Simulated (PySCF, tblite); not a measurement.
# C₆H₉FGeO: geometry, infrared bands and NMR shifts

Aim: predict the infrared bands and NMR shifts of C₆H₉FGeO (`C=CCC1=C(F)[C@H]1[O][GeH3]`).

The runs use tblite 0.8.0 and PySCF 2.14.0, with density-fitted response routines of our own; the level of theory stands in each step. All values are computed, except where a source is named. Atoms are numbered from 0 throughout.

### 1 The starting structure

18 atoms, charge 0, multiplicity 1; geometry from: force field or distance geometry start.

Bonds of the start (Å): C0–C1 1.34, C1–C2 1.50, C2–C3 1.48, C3–C4 1.46, C4–F5 1.35, C4–C6 1.41, C6–O7 1.40, O7–Ge8 1.80, C6–C3 1.40, C0–H9 1.09, C0–H10 1.08, C1–H11 1.08, C2–H12 1.12, C2–H13 1.12, C6–H14 1.11, Ge8–H15 1.54, Ge8–H16 1.54, Ge8–H17 1.55.

### 2 Optimising the geometry with GFN2-xTB

Job settings and geometry (Å):

```
{"job": {"kind": "relax", "xc": "GFN2-xTB", "basis": "xTB"}, "charge": 0, "multiplicity": 1}
C     -2.820700    -0.782600     1.126800
C     -2.476600    -0.534200    -0.147100
C     -1.728300     0.708400    -0.520300
C     -0.339100     0.683800    -0.013200
C      0.597200     0.619900     1.111500
F      0.845600     0.565900     2.433800
C      1.045600     0.667400    -0.227100
O      1.475000    -0.570800    -0.714100
Ge     3.268900    -0.582600    -0.624100
H     -3.369600    -1.690800     1.381000
H     -2.593400    -0.077200     1.917300
H     -2.735000    -1.261500    -0.906500
H     -2.267400     1.607100    -0.114400
H     -1.697800     0.787700    -1.633300
H      1.442200     1.620300    -0.645100
H      3.833800     0.541700    -1.519400
H      3.800700    -1.948100    -1.104400
H      3.710300    -0.348100     0.840300
```

On the command line:

```sh
OMP_NUM_THREADS=1 python probes_run.py task.json out
```

One launch serves the whole session: the jobs run in the order shown.

Log:

```text
step      E/eV     max force
  0    -761.70669    6.468
  1    -762.65055    1.774
  2    -762.84124    1.465
  3    -762.94150    1.283
  4    -762.98387    0.981
  5    -763.01332    0.644
  6    -763.03088    0.244
  7    -763.03957    0.261
  8    -763.05001    0.267
  9    -763.05799    0.185
 10    -763.06391    0.188
 11    -763.06864    0.184
 12    -763.07356    0.225
 13    -763.07913    0.238
 14    -763.08510    0.228
 15    -763.09087    0.181
 16    -763.09635    0.188
 17    -763.10141    0.190
 18    -763.10577    0.146
 19    -763.10956    0.130
 20    -763.11289    0.145
 21    -763.11586    0.170
 22    -763.11843    0.139
 23    -763.12054    0.114
 24    -763.12240    0.101
 25    -763.12417    0.144
 26    -763.12596    0.152
 27    -763.12766    0.125
 28    -763.12907    0.105
 29    -763.13024    0.071
 30    -763.13139    0.107
 31    -763.13254    0.100
 32    -763.13353    0.063
 33    -763.13431    0.060
 34    -763.13507    0.064
 35    -763.13602    0.101
 36    -763.13710    0.103
 37    -763.13806    0.068
 38    -763.13883    0.062
 39    -763.13958    0.063
 40    -763.14054    0.082
 41    -763.14169    0.081
 42    -763.14287    0.086
 43    -763.14397    0.098
 44    -763.14501    0.076
 45    -763.14595    0.086
 46    -763.14672    0.065
 47    -763.14743    0.076
 48    -763.14827    0.081
 49    -763.14929    0.103
 50    -763.15024    0.083
 51    -763.15094    0.056
 52    -763.15147    0.047
 53    -763.15203    0.067
 54    -763.15265    0.081
 55    -763.15319    0.057
 56    -763.15360    0.047
 57    -763.15394    0.039
 58    -763.15424    0.054
 59    -763.15449    0.052
 60    -763.15470    0.029
 61    -763.15489    0.030
 62    -763.15509    0.040
 63    -763.15543    0.059
 64    -763.15591    0.059
 65    -763.15656    0.058
 66    -763.15740    0.070
 67    -763.15843    0.073
 68    -763.15958    0.098
 69    -763.16074    0.090
 70    -763.16175    0.079
 71    -763.16249    0.058
 72    -763.16304    0.064
 73    -763.16335    0.085
 74    -763.16412    0.078
 75    -763.16484    0.071
 76    -763.16579    0.057
 77    -763.16636    0.051
 78    -763.16692    0.044
 79    -763.16733    0.048
 80    -763.16775    0.043
 81    -763.16811    0.050
 82    -763.16853    0.060
 83    -763.16903    0.046
 84    -763.17015    0.067
 85    -763.17088    0.070
 86    -763.17216    0.077
 87    -763.17350    0.101
 88    -763.17577    0.124
 89    -763.17928    0.153
 90    -763.18319    0.203
 91    -763.16557    0.654
 92    -763.18758    0.162
 93    -763.18954    0.131
 94    -763.19395    0.198
 95    -763.19618    0.144
 96    -763.20350    0.177
 97    -763.20700    0.201
 98    -763.20945    0.146
 99    -763.21110    0.195
100    -763.21276    0.121
101    -763.21486    0.091
102    -763.21727    0.112
103    -763.21941    0.099
104    -763.22067    0.074
105    -763.22155    0.066
106    -763.22242    0.087
107    -763.22325    0.107
108    -763.22398    0.084
109    -763.22468    0.071
110    -763.22546    0.092
111    -763.22603    0.116
112    -763.22674    0.080
113    -763.22765    0.053
114    -763.22810    0.056
115    -763.22876    0.062
116    -763.22932    0.073
117    -763.23011    0.098
118    -763.23112    0.103
119    -763.23242    0.120
120    -763.23256    0.172
121    -763.23391    0.050
122    -763.23433    0.049
123    -763.23502    0.055
124    -763.23579    0.078
125    -763.23692    0.074
126    -763.23862    0.090
127    -763.24056    0.125
128    -763.23529    0.349
129    -763.24311    0.110
130    -763.24462    0.106
131    -763.24728    0.118
132    -763.24929    0.119
133    -763.25154    0.077
134    -763.25295    0.084
135    -763.25486    0.140
136    -763.25837    0.135
137    -763.25960    0.124
138    -763.26188    0.111
139    -763.26362    0.089
140    -763.26502    0.058
141    -763.26544    0.059
142    -763.26594    0.053
143    -763.26712    0.057
144    -763.26783    0.095
145    -763.26846    0.073
146    -763.26895    0.058
147    -763.26934    0.051
148    -763.26968    0.062
149    -763.27009    0.063
150    -763.27040    0.044
151    -763.27063    0.041
152    -763.27087    0.036
153    -763.27110    0.027
154    -763.27136    0.037
155    -763.27167    0.043
156    -763.27215    0.064
157    -763.27292    0.088
158    -763.27435    0.079
159    -763.27609    0.105
160    -763.27755    0.114
161    -763.27873    0.103
162    -763.28050    0.093
163    -763.28206    0.077
164    -763.28351    0.098
165    -763.28520    0.109
166    -763.28704    0.099
167    -763.28931    0.115
168    -763.29201    0.143
169    -763.29293    0.185
170    -763.29624    0.103
171    -763.29799    0.079
172    -763.30093    0.094
173    -763.30198    0.099
174    -763.30307    0.070
175    -763.30390    0.075
176    -763.30450    0.070
177    -763.30544    0.073
178    -763.30677    0.080
179    -763.30787    0.100
180    -763.30916    0.096
181    -763.31049    0.091
182    -763.31263    0.076
183    -763.31457    0.096
184    -763.31603    0.088
185    -763.31681    0.061
186    -763.31757    0.060
187    -763.31814    0.068
188    -763.31867    0.055
189    -763.31927    0.050
190    -763.31996    0.069
191    -763.32039    0.056
192    -763.32076    0.033
193    -763.32095    0.029
194    -763.32114    0.044
195    -763.32131    0.048
196    -763.32147    0.031
197    -763.32163    0.028
198    -763.32186    0.038
199    -763.32212    0.041
200    -763.32239    0.038
201    -763.32269    0.037
202    -763.32307    0.043
203    -763.32349    0.058
204    -763.32400    0.050
205    -763.32445    0.047
206    -763.32488    0.045
207    -763.32515    0.064
208    -763.32554    0.056
209    -763.32581    0.038
210    -763.32611    0.055
211    -763.32638    0.051
212    -763.32678    0.046
213    -763.32716    0.055
214    -763.32755    0.065
215    -763.32794    0.056
216    -763.32830    0.048
217    -763.32861    0.048
218    -763.32890    0.056
219    -763.32926    0.093
220    -763.32968    0.074
221    -763.33006    0.055
222    -763.33034    0.037
223    -763.33047    0.029
224    -763.33061    0.025
225    -763.33069    0.018
226    -763.33073    0.019
227    -763.33076    0.017
228    -763.33078    0.007
```

Along the way: (not every step is listed)

```tsv
step	energy from step 0 (eV)	largest force (eV/Å)
0	0.0000	6.4683
1	-0.9439	1.7739
2	-1.1345	1.4652
3	-1.2348	1.2832
4	-1.2772	0.9811
5	-1.3066	0.6438
6	-1.3242	0.2442
7	-1.3329	0.2612
8	-1.3433	0.2668
29	-1.4235	0.0707
50	-1.4436	0.0826
71	-1.4558	0.0580
92	-1.4809	0.1618
113	-1.5210	0.0534
134	-1.5463	0.0841
155	-1.5650	0.0429
176	-1.5978	0.0697
197	-1.6149	0.0279
218	-1.6222	0.0559
223	-1.6238	0.0290
224	-1.6239	0.0250
225	-1.6240	0.0185
226	-1.6240	0.0192
227	-1.6241	0.0174
228	-1.6241	0.0071
```

Close pairs (by a distance rule), those that changed most:

```tsv
bond	before (Å)	after (Å)	change (Å)
C3–C4	1.465	1.303	-0.162
C3–C6	1.401	1.516	+0.115
C4–C6	1.413	1.475	+0.063
Ge8–H16	1.542	1.485	-0.057
Ge8–H15	1.544	1.501	-0.043
Ge8–H17	1.547	1.505	-0.043
O7–Ge8	1.796	1.755	-0.041
C2–H12	1.124	1.094	-0.030
```

The final coordinates are the input of the step that follows.

### 3 Harmonic vibrations with GFN2-xTB

Job settings and geometry (Å):

```
{"job": {"kind": "ir", "xc": "GFN2-xTB", "basis": "xTB"}, "charge": 0, "multiplicity": 1}
C     -2.867340    -0.859671     1.172774
C     -1.736020    -0.796607     0.498412
C     -1.341670     0.345163    -0.390546
C     -0.065883     0.937996     0.056262
C      0.824911     1.185109     0.974303
F      1.218365     1.094657     2.237246
C      1.233675     1.579745    -0.387319
O      2.186273     0.852205    -1.100070
Ge     2.505463    -0.858740    -0.873416
H     -3.107363    -1.698083     1.803297
H     -3.605129    -0.075584     1.119553
H     -1.002879    -1.590788     0.568577
H     -2.119327     1.114603    -0.392444
H     -1.212508    -0.006937    -1.420139
H      1.278810     2.619949    -0.698539
H      2.848787    -1.145363     0.559347
H      3.650853    -1.026413    -1.803852
H      1.302221    -1.664924    -1.281727
```

Log:

```text
mode    cm-1     km/mol
  1      12.7      0.09
  2      51.6      1.00
  3      52.4      1.40
  4      81.1      0.63
  5     129.2      0.12
  6     129.3      1.91
  7     186.3      1.11
  8     224.2      3.00
  9     315.8      5.40
 10     397.3      4.74
 11     416.7      4.19
 12     491.5     91.07
 13     504.2     18.04
 14     536.6      6.19
 15     582.1     90.37
 16     607.6      6.72
 17     655.2    110.38
 18     745.9     73.64
 19     753.2    252.86
 20     799.6    134.85
 21     821.7     29.93
 22     830.4    132.88
 23     893.8     12.80
 24     912.3      7.40
 25     955.6      5.95
 26     991.0    117.38
 27     992.2     83.39
 28    1019.8     14.09
 29    1093.4      2.49
 30    1173.1     15.16
 31    1188.9    157.14
 32    1263.4     59.41
 33    1267.2      1.99
 34    1299.2     12.19
 35    1303.7    122.70
 36    1410.0      1.89
 37    1434.4      6.09
 38    1718.8     13.24
 39    1934.4    130.99
 40    1971.6     31.98
 41    1996.7    486.51
 42    2121.0    373.64
 43    2927.8     19.07
 44    2952.8     16.23
 45    2976.6     57.53
 46    3045.8     36.04
 47    3100.1     23.99
 48    3131.7     36.27
```

The strongest bands and the atoms that carry them (share of the mass-weighted mode):

```tsv
cm⁻¹	km/mol	atoms
753	252.9	H16 34 %, H15 25 %, H17 21 %
800	134.8	H16 56 %, H15 22 %, H17 20 %
830	132.9	H17 51 %, H15 43 %
1189	157.1	C3 24 %, C4 18 %, H12 18 %, C6 18 %
1304	122.7	C6 43 %, H14 23 %, C4 16 %, C3 11 %
1934	131.0	H17 69 %, H15 26 %
1997	486.5	H15 69 %, H17 28 %
2121	373.6	H16 93 %
```

### 4 Shielding tensors: PBE0/pcSseg-1

The job, as its differences from that of step 3:

```diff
@@ -1,2 +1,2 @@
-{"job": {"kind": "ir", "xc": "GFN2-xTB", "basis": "xTB"}, "charge": 0, "multiplicity": 1}
+{"job": {"kind": "nmr", "xc": "PBE0", "basis": "pcSseg-1"}, "charge": 0, "multiplicity": 1}
 C     -2.867340    -0.859671     1.172774
```

With the program's defaults for keys left out, this is: GIAO PBE0/pcSseg-1 NMR shielding, non-relativistic, gas phase.

Log:

```text
coarse grid: 71224 points
cycle   1  E = -2484.8563429281  dE =  8.253e-01  |g| = 1.166e+00  |ddm| = 4.087e+00
cycle   2  E = -2484.5898689668  dE =  2.665e-01  |g| = 1.643e+00  |ddm| = 2.089e+00
cycle   3  E = -2484.9976346213  dE = -4.078e-01  |g| = 3.163e-01  |ddm| = 1.662e+00
cycle   4  E = -2485.0153424605  dE = -1.771e-02  |g| = 7.843e-02  |ddm| = 3.421e-01
cycle   5  E = -2485.0161187439  dE = -7.763e-04  |g| = 1.928e-02  |ddm| = 7.638e-02
cycle   6  E = -2485.0161735459  dE = -5.480e-05  |g| = 7.952e-03  |ddm| = 2.137e-02
cycle   7  E = -2485.0161832509  dE = -9.705e-06  |g| = 1.229e-03  |ddm| = 6.834e-03
final grid: 151448 points
cycle   8  E = -2485.0162029735  dE =  3.288e-07  |g| = 1.849e-03  |ddm| = 3.832e-03
cycle   9  E = -2485.0162013546  dE =  1.619e-06  |g| = 3.304e-03  |ddm| = 4.700e-03
cycle  10  E = -2485.0162036463  dE = -2.292e-06  |g| = 2.965e-04  |ddm| = 3.146e-03
cycle  11  E = -2485.0162036656  dE = -1.928e-08  |g| = 4.295e-05  |ddm| = 2.637e-04
cycle  12  E = -2485.0162036660  dE = -3.747e-10  |g| = 1.314e-05  |ddm| = 4.395e-05
converged SCF energy = -2485.0162036660

GIAO shielding tensors (ppm)
atom      isotropic    diamagn.    paramagn.     s11        s22        s33       span
  0 C       63.315     252.474    -189.159    -50.160     82.069    158.038    208.198
  1 C       43.953     256.610    -212.656    -79.750     53.483    158.127    237.878
  2 C      153.489     245.993     -92.504    139.055    151.012    170.400     31.345
  3 C       78.119     263.012    -184.893     -9.394     93.577    150.174    159.568
  4 C       20.706     252.376    -231.670    -92.187     65.960     88.344    180.531
  5 F      305.206     473.851    -168.645    146.497    267.919    501.203    354.705
  6 C      121.511     249.116    -127.605     80.757     92.841    190.935    110.178
  7 O      276.172     402.652    -126.480    219.393    266.943    342.179    122.786
  8 Ge    1438.353    2756.957   -1318.604   1316.806   1366.346   1631.908    315.101
  9 H       26.226      29.033      -2.807     23.061     25.210     30.407      7.346
 10 H       26.134      30.162      -4.029     22.527     25.536     30.338      7.811
 11 H       25.406      33.086      -7.680     22.386     24.222     29.610      7.224
 12 H       28.805      30.425      -1.620     25.039     27.379     33.997      8.958
 13 H       28.305      30.479      -2.174     24.528     28.121     32.267      7.739
 14 H       27.025      31.211      -4.185     20.560     26.354     34.163     13.603
 15 H       26.977      29.261      -2.283     20.507     23.218     37.207     16.701
 16 H       27.313      28.555      -1.242     20.359     22.482     39.097     18.738
 17 H       27.000      30.374      -3.374     20.072     23.849     37.079     17.007
```

Wall time 87 s (1 thread of Arm Neoverse N1, shared host); peak memory 0.94 GiB.

The references, computed at this level on geometries of the same kind, shield at (ppm): ¹H TMS 31.72, ¹³C TMS 186.9, ¹⁹F CFCl3 170.9, ¹⁷O H2O 336.1, ⁷³Ge GeMe4 1331. Their shielding less the atom's gives the shift. The references are single molecules in the gas phase, so shifts against H2O, NH3, PH3, H3PO4 or CFCl3 are not on the usual liquid scales and can be off by tens of ppm. Atoms listed in one row are averaged.

```tsv
atoms	environment	σ (ppm)	δ (ppm)
C4	fully substituted alkene carbon	20.7	166.2
C1	alkene CH	44.0	143.0
C0	terminal =CH2 carbon	63.3	123.6
C3	fully substituted alkene carbon	78.1	108.8
C6	three-membered-ring carbon	121.5	65.4
C2	allylic sp3 CH2	153.5	33.4
H11	hydrogen on an alkene CH	25.41	6.31
H10	hydrogen on a terminal =CH2 carbon	26.13	5.58
H9	hydrogen on a terminal =CH2 carbon	26.23	5.49
H14	hydrogen on a three-membered-ring carbon	27.03	4.69
H15, H16, H17	hydrogen on a germanium bonded to O	27.10	4.62
H13	hydrogen on an allylic sp3 CH2	28.31	3.41
H12	hydrogen on an allylic sp3 CH2	28.80	2.91
F5	vinylic fluorine	305.2	-134.3
O7	oxygen bonded to C, Ge	276.2	59.9
Ge8	germanium bonded to O, 3 H	1438	-107
```

The run also stored atomic charges by several schemes (e):

```tsv
atoms	Mulliken	IAO	Hirshfeld	ESP fit
C0	-0.14	-0.32	-0.10	-0.52
C1	-0.24	-0.12	-0.04	0.03
C2	-0.12	-0.28	-0.06	-0.24
C3	-0.20	-0.07	-0.01	-0.01
C4	0.23	0.24	0.06	0.12
F5	-0.23	-0.23	-0.07	-0.12
C6	0.20	0.07	0.01	0.05
O7	-0.70	-0.62	-0.26	-0.40
Ge8	0.52	0.72	0.37	0.44
```

Mayer bond orders: C0–C1 1.99, C1–C2 1.04, C2–C3 1.00, C3–C4 1.67, C4–F5 1.02, C4–C6 1.03, C6–O7 0.94, O7–Ge8 0.81, C6–C3 0.82.

Ring of atoms C3, C4, C6: NICS(0) -30.6, NICS(1) -7.1, NICS(1)zz -12.9 ppm (means of both faces).

In rings of three or four atoms NICS is ruled by the nearby σ bonds, so it says little on aromaticity.

### 5 Summary of results

| quantity | value |
| --- | --- |
| strongest single infrared mode (GFN2-xTB) | 1997 cm⁻¹, 487 km/mol |
| zero-point energy (GFN2-xTB) | 77.8 kcal/mol |
| ¹³C shifts against TMS (PBE0/pcSseg-1) | 166.2, 143.0, 123.6, 108.8, 65.4, 33.4 ppm |
| ¹H shifts against TMS (PBE0/pcSseg-1, means over atoms taken as alike) | 6.31, 5.58, 5.49, 4.69, 4.62, 3.41, 2.91 ppm |
| ¹⁹F shifts against CFCl3 (PBE0/pcSseg-1) | -134.3 ppm |
| ¹⁷O shifts against H2O (PBE0/pcSseg-1) | 59.9 ppm |
| ⁷³Ge shifts against GeMe4 (PBE0/pcSseg-1) | -107 ppm |

In words: The optimisation took 228 steps and gained 1.624 eV; among the close pairs (by a distance rule), C3–C4 changed most, from 1.465 to 1.303 Å. All 48 modes are real, so the xTB geometry is a minimum. The strongest single mode, at 1997 cm⁻¹, moves mainly H15. Unscaled tight-binding wavenumbers are off by several per cent, some by more. Its intensities can rank the bands wrongly. The most deshielded hydrogen is H11 (hydrogen on an alkene CH), at 6.31 ppm: olefinic region. At PBE0/pcSseg-1: The widest tensor belongs to F5: span 355 ppm, with a paramagnetic part of -169 ppm. Spin-orbit coupling is left out, which matters for shieldings and couplings at and beside the heavy atoms.
